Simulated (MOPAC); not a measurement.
**B2PN2H9 (SMILES N[B@@H-]1[NH2+][BH2-][P@H2+]1): a chain of runs**

Aim: a structure relaxation (singlet B2PN2H9, AM1), then a geometry optimisation (singlet B2PN2H9, AM1), then a calculation of the kind “saddle” (singlet B2PN2H9, AM1), then a saddle-point search (singlet B2PN2H9, AM1), then vibrational wavenumbers (singlet B2PN2H9, AM1), then the intrinsic reaction coordinate (singlet B2PN2H9, AM1) of B2H9N2P. 

Program for the calculation: MOPAC 23.2.5.

6 further runs of the same task are left out: 2 that didn't finish, 4 set aside as unsound or not needed.

## (1) The molecule

B2PN2H9 has 14 atoms, charge 0, and is taken as a singlet. As SMILES, `N[B@@H-]1[NH2+][BH2-][P@H2+]1`. The shape is that of a GFN2-xTB optimisation. This is one conformer, not always the lowest. The run starts from this shape.

Bond lengths: N1–B2 1.498 Å, B2–N3 1.616 Å, N3–B4 1.604 Å, B2–P5 1.962 Å, B4–P5 1.944 Å, N1–H6 1.010 Å, N1–H7 1.011 Å, B2–H8 1.198 Å, N3–H9 1.015 Å, N3–H10 1.014 Å, B4–H11 1.185 Å, B4–H12 1.187 Å, P5–H13 1.384 Å, P5–H14 1.382 Å. Some angles: N1–B2–N3 108.6°, N1–B2–P5 111.9°, N3–B2–P5 89.1°, B2–N3–B4 99.7°, N3–B4–P5 90.1°, B2–P5–B4 78.1°, N1–B2–H8 120.4°, N3–B2–H8 110.0°, P5–B2–H8 112.4°, B2–N1–H6 114.5°.

## (2) A structure relaxation at AM1 (run 1)

job.mop reads:

```
AM1 CYCLES=200 GNORM=0.2 AUX(PRECISION=9) THREADS=1
job B2H9N2P

N 0.277490 1 1.951320 1 0.012190 1
B -0.546050 1 0.701960 1 -0.052810 1
N -0.104640 1 -0.269330 1 1.161490 1
B 0.197680 1 -1.611520 1 0.337020 1
P 0.194800 1 -0.598040 1 -1.322100 1
H 0.332840 1 2.461440 1 -0.857660 1
H -0.010620 1 2.606400 1 0.726990 1
H -1.740320 1 0.766870 1 -0.112320 1
H 0.744300 1 0.103730 1 1.573630 1
H -0.787030 1 -0.375580 1 1.903910 1
H 1.234500 1 -2.107850 1 0.626300 1
H -0.737050 1 -2.342040 1 0.369300 1
H -0.463890 1 -1.014350 1 -2.466150 1
H 1.408000 1 -0.272990 1 -1.899780 1
```

Started as:

```console
mopac job.mop
```

job.out:

```text
MOPAC v23.2.5
AM1 CALCULATION RESULTS
[...]
 *  GNORM      - EXIT WHEN GRADIENT NORM DROPS BELOW 0.200
[...]
           Empirical Formula: H9 N2 B2 P  =    14 atoms
      MOLECULAR POINT GROUP   :   C1
[...]
 CYCLE:     1 TIME:   0.008 TIME LEFT:  2.00D  GRAD.:   104.156 HEAT: -40.43278
[...]
 CYCLE:    99 TIME:   0.000 TIME LEFT:  2.00D  GRAD.:     0.181 HEAT: -65.23359
[...]
     SCF FIELD WAS ACHIEVED
[...]
          FINAL HEAT OF FORMATION =        -65.23359 KCAL/MOL =    -272.93735 KJ/MOL
          COSMO AREA              =        126.13 SQUARE ANGSTROMS
          COSMO VOLUME            =        116.98 CUBIC ANGSTROMS
          GRADIENT NORM           =          0.18058          =       0.04826 PER ATOM
          IONIZATION POTENTIAL    =          8.986781 EV
          HOMO LUMO ENERGIES (EV) =         -8.987  1.470
          NO. OF FILLED LEVELS    =         15
          MOLECULAR WEIGHT        =         89.6783         POINT GROUP:  C1
[...]
              NET ATOMIC CHARGES AND DIPOLE CONTRIBUTIONS
  ATOM NO.   TYPE          CHARGE      No. of ELECS.   s-Pop       p-Pop
    1          N          -0.365265        5.3653     1.50438     3.86088
    2          B           0.212386        2.7876     1.16202     1.62560
    3          N          -0.152857        5.1529     1.47003     3.68283
    4          B           0.031529        2.9685     1.17815     1.79032
    5          P          -0.675009        5.6750     1.78988     3.88512
    6          H           0.180340        0.8197     0.81966
    7          H           0.209724        0.7903     0.79028
    8          H           0.022049        0.9780     0.97795
    9          H           0.187215        0.8128     0.81278
   10          H           0.198290        0.8017     0.80171
   11          H          -0.076919        1.0769     1.07692
   12          H          -0.069135        1.0691     1.06914
[...]
 DIPOLE           X         Y         Z       TOTAL
 POINT-CHG.    -0.606     2.118     3.356     4.014
 HYBRID         0.939    -1.477    -0.752     1.904
 SUM            0.332     0.641     2.604     2.702
[...]
 * JOB ENDED NORMALLY *
[...]
```

It took 0.32 s on 1 thread of Arm Neoverse N1, shared host.

The path in brief:

| step | energy from the first frame kept (eV) | largest force (eV/Å) |
| --- | --- | --- |
| 0 | 0.0000 | 2.5761 |
| 4 | -0.4467 | 1.1650 |
| 8 | -0.5660 | 1.0469 |
| 12 | -0.6386 | 0.4504 |
| 16 | -0.6578 | 0.1387 |
| 20 | -0.6609 | 0.0394 |
| 24 | -0.6659 | 0.2777 |
| 28 | -0.6728 | 0.0433 |
| 32 | -0.6740 | 0.0418 |
| 36 | -0.6763 | 0.0360 |
| 40 | -0.6899 | 0.3886 |
| 44 | -0.7468 | 0.7651 |
| 48 | -0.8172 | 0.9332 |
| 52 | -0.9380 | 1.0365 |
| 56 | -1.0350 | 0.3992 |
| 60 | -1.0537 | 0.1635 |
| 64 | -1.0598 | 0.1186 |
| 68 | -1.0634 | 0.0881 |
| 72 | -1.0684 | 0.2145 |
| 76 | -1.0717 | 0.0506 |
| 80 | -1.0735 | 0.1190 |
| 84 | -1.0747 | 0.0188 |
| 88 | -1.0749 | 0.0133 |
| 92 | -1.0751 | 0.0318 |
| 96 | -1.0754 | 0.0091 |
| 98 | -1.0755 | 0.0041 |

After the run. Bond lengths: N1–B2 1.376 Å, B2–N3 1.517 Å, N3–B4 1.539 Å, B2–P5 2.150 Å, B4–P5 1.871 Å, N1–H6 0.989 Å, N1–H7 0.991 Å, B2–H8 1.203 Å, N3–H9 1.004 Å, N3–H10 1.004 Å, B4–H11 1.202 Å, B4–H12 1.201 Å, P5–H13 1.366 Å, P5–H14 1.366 Å. Some angles: N1–B2–N3 123.5°, N1–B2–P5 95.6°, N3–B2–P5 89.1°, B2–N3–B4 100.1°, N3–B4–P5 99.5°, B2–P5–B4 70.9°, N1–B2–H8 122.0°, N3–B2–H8 112.9°, P5–B2–H8 97.4°, B2–N1–H6 117.6°.

## (3) Base: a geometry optimisation at AM1 (run 2)

mol.mop reads:

```
AM1 SINGLET CYCLES=200 GNORM=0.2 AUX(PRECISION=6) THREADS=1


N      0.277490 1     1.951320 1     0.012190 1
B     -0.546050 1     0.701960 1    -0.052810 1
N     -0.104640 1    -0.269330 1     1.161490 1
B      0.197680 1    -1.611520 1     0.337020 1
P      0.194800 1    -0.598040 1    -1.322100 1
H      0.332840 1     2.461440 1    -0.857660 1
H     -0.010620 1     2.606400 1     0.726990 1
H     -0.250581 1     2.866374 1     0.002289 1
H      0.744300 1     0.103730 1     1.573630 1
H     -0.787030 1    -0.375580 1     1.903910 1
H      1.234500 1    -2.107850 1     0.626300 1
H     -0.737050 1    -2.342040 1     0.369300 1
H     -0.463890 1    -1.014350 1    -2.466150 1
H      1.408000 1    -0.272990 1    -1.899780 1
```

Started as:

```console
mopac mol.mop
```

mol.out:

```text
MOPAC v23.2.5
AM1 CALCULATION RESULTS
[...]
 *  GNORM      - EXIT WHEN GRADIENT NORM DROPS BELOW 0.200
[...]
           Empirical Formula: H9 N2 B2 P  =    14 atoms
      MOLECULAR POINT GROUP   :   C1
[...]
 CYCLE:     1 TIME:   0.000 TIME LEFT:  2.00D  GRAD.:   275.427 HEAT:  119.9445
[...]
 CYCLE:   150 TIME:   0.000 TIME LEFT:  2.00D  GRAD.:     0.154 HEAT: -28.52369
[...]
     SCF FIELD WAS ACHIEVED
[...]
          FINAL HEAT OF FORMATION =        -28.52370 KCAL/MOL =    -119.34314 KJ/MOL
          COSMO AREA              =        130.82 SQUARE ANGSTROMS
          COSMO VOLUME            =        122.39 CUBIC ANGSTROMS
          GRADIENT NORM           =          0.15421          =       0.04122 PER ATOM
          IONIZATION POTENTIAL    =          8.070943 EV
          HOMO LUMO ENERGIES (EV) =         -8.071  2.230
          NO. OF FILLED LEVELS    =         15
          MOLECULAR WEIGHT        =         89.6783         POINT GROUP:  C1
[...]
              NET ATOMIC CHARGES AND DIPOLE CONTRIBUTIONS
  ATOM NO.   TYPE          CHARGE      No. of ELECS.   s-Pop       p-Pop
    1          N          -0.244811        5.2448     1.51863     3.72618
    2          B           0.169786        2.8302     1.88054     0.94968
    3          N          -0.257310        5.2573     1.50878     3.74853
    4          B          -0.044233        3.0442     1.16593     1.87831
    5          P          -0.513491        5.5135     1.79960     3.71389
    6          H           0.209757        0.7902     0.79024
    7          H           0.176510        0.8235     0.82349
    8          H           0.176515        0.8235     0.82348
    9          H           0.155261        0.8447     0.84474
   10          H           0.192079        0.8079     0.80792
   11          H          -0.108264        1.1083     1.10826
   12          H          -0.089882        1.0899     1.08988
[...]
 DIPOLE           X         Y         Z       TOTAL
 POINT-CHG.    -1.488     6.336     2.924     7.135
 HYBRID         1.695    -1.738     1.317     2.763
 SUM            0.207     4.597     4.241     6.258
[...]
 * JOB ENDED NORMALLY *
[...]
```

Wall time 0.47 s (1 thread of Arm Neoverse N1, shared host).

The path in brief:

| step | energy from the first frame kept (eV) | largest force (eV/Å) |
| --- | --- | --- |
| 0 | 0.0000 | 7.5580 |
| 6 | -5.8207 | 2.1666 |
| 12 | -6.0796 | 0.3384 |
| 18 | -6.2850 | 0.2433 |
| 24 | -6.3124 | 0.1826 |
| 30 | -6.3239 | 0.0706 |
| 36 | -6.3375 | 0.1105 |
| 42 | -6.3512 | 0.0964 |
| 48 | -6.3664 | 0.1106 |
| 54 | -6.3710 | 0.0525 |
| 60 | -6.3748 | 0.0686 |
| 66 | -6.3761 | 0.0570 |
| 72 | -6.3804 | 0.1719 |
| 78 | -6.3879 | 0.0874 |
| 84 | -6.3934 | 0.0875 |
| 90 | -6.3969 | 0.0749 |
| 96 | -6.4009 | 0.0529 |
| 102 | -6.4175 | 0.2782 |
| 108 | -6.4302 | 0.0725 |
| 114 | -6.4318 | 0.0369 |
| 120 | -6.4324 | 0.0215 |
| 126 | -6.4335 | 0.1332 |
| 132 | -6.4371 | 0.0374 |
| 138 | -6.4380 | 0.0207 |
| 144 | -6.4382 | 0.0061 |
| 149 | -6.4382 | 0.0035 |

After the run. Bond lengths: N1–B2 1.648 Å, B2–N3 1.544 Å, N3–B4 1.520 Å, B4–P5 1.841 Å, N1–H6 1.010 Å, N1–H7 1.009 Å, N1–H8 1.006 Å, N3–H9 1.001 Å, N3–H10 1.003 Å, B4–H11 1.208 Å, B4–H12 1.204 Å, P5–H13 1.365 Å, P5–H14 1.365 Å. Some angles: N1–B2–N3 113.9°, B2–N3–B4 101.6°, N3–B4–P5 100.6°, B2–N1–H6 101.2°, B2–N1–H7 116.8°, B2–N1–H8 108.6°, B2–N3–H9 120.2°, B2–N3–H10 105.6°, B4–N3–H9 110.2°, B4–N3–H10 107.3°.

## (4) A calculation of the kind “saddle” at AM1 (run 3)

b2h9n2p.mop reads:

```
AM1 CHARGE=0 SINGLET SADDLE BAR=0.03 XYZ AUX(PRECISION=6) T=10M THREADS=1
saddle of B2H9N2P
N[B@@H-]1[NH2+][BH2-][P@H2+]1
N      0.218092     1.876624     0.013488
B     -0.565318     0.782002     0.297166
N     -0.135320    -0.338852     1.224657
B      0.276458    -1.401962     0.191133
P      0.102363    -0.392415    -1.374929
H      1.198934     1.756716     0.041195
H     -0.102860     2.339341    -0.801845
H     -1.741049     0.756392     0.044826
H      0.630468    -0.104954     1.830719
H     -0.923224    -0.644722     1.766434
H      1.440290    -1.680892     0.304753
H     -0.527852    -2.292412     0.137888
H     -0.663060    -1.234799    -2.129454
H      1.322419    -0.619736    -1.946134

N      0.382655     2.125384     0.274219
B     -0.724466     0.932997     0.012411
N     -0.561392    -0.287645     0.943270
B      0.569720    -1.042126     0.264161
P      0.084940    -0.862434    -1.502516
H      0.479604     2.510217    -0.654246
H      1.286310     1.839205     0.620182
H     -0.024472     2.813459     0.884993
H     -0.355920    -0.156571     1.914196
H     -1.396104    -0.831001     0.823533
H      1.614387    -0.450979     0.402082
H      0.592478    -2.207720     0.565904
H     -0.677683    -1.982774    -1.663520
H      1.237442    -1.345005    -2.052447
```

Started as:

```console
mopac b2h9n2p.mop
```

b2h9n2p.out:

```text
MOPAC v23.2.5
AM1 CALCULATION RESULTS
[...]
           Empirical Formula: H9 N2 B2 P  =    14 atoms
      MOLECULAR POINT GROUP   :   C1
[...]
 GRADIENT NORM       0.157015
[...]
 GRADIENT NORM       3.157709
[...]
 GRADIENT NORM      26.603205
[...]
     SCF FIELD WAS ACHIEVED
[...]
          FINAL HEAT OF FORMATION =          4.71860 KCAL/MOL =      19.74262 KJ/MOL
          COSMO AREA              =        130.11 SQUARE ANGSTROMS
          COSMO VOLUME            =        121.38 CUBIC ANGSTROMS
          GRADIENT NORM           =          6.94096          =       1.85505 PER ATOM
          IONIZATION POTENTIAL    =          8.462432 EV
          HOMO LUMO ENERGIES (EV) =         -8.462  0.655
          NO. OF FILLED LEVELS    =         15
          MOLECULAR WEIGHT        =         89.6783         POINT GROUP:  C1
[...]
              NET ATOMIC CHARGES AND DIPOLE CONTRIBUTIONS
  ATOM NO.   TYPE          CHARGE      No. of ELECS.   s-Pop       p-Pop
    1          N          -0.357344        5.3573     1.59124     3.76610
    2          B           0.096832        2.9032     1.51197     1.39120
    3          N          -0.168659        5.1687     1.48163     3.68703
    4          B          -0.032674        3.0327     1.17180     1.86087
    5          P          -0.551116        5.5511     1.80453     3.74659
    6          H           0.207494        0.7925     0.79251
    7          H           0.131730        0.8683     0.86827
    8          H           0.266322        0.7337     0.73368
    9          H           0.176094        0.8239     0.82391
   10          H           0.205362        0.7946     0.79464
   11          H          -0.089225        1.0892     1.08922
   12          H          -0.087233        1.0872     1.08723
[...]
 DIPOLE           X         Y         Z       TOTAL
 POINT-CHG.    -2.517     5.252     3.626     6.860
 HYBRID         1.767    -1.996     0.235     2.676
 SUM           -0.750     3.256     3.861     5.106
[...]
 * JOB ENDED NORMALLY *
[...]
```

It took 2 s on 1 thread of Arm Neoverse N1, shared host.

(Part 1 of 2 ends here.)
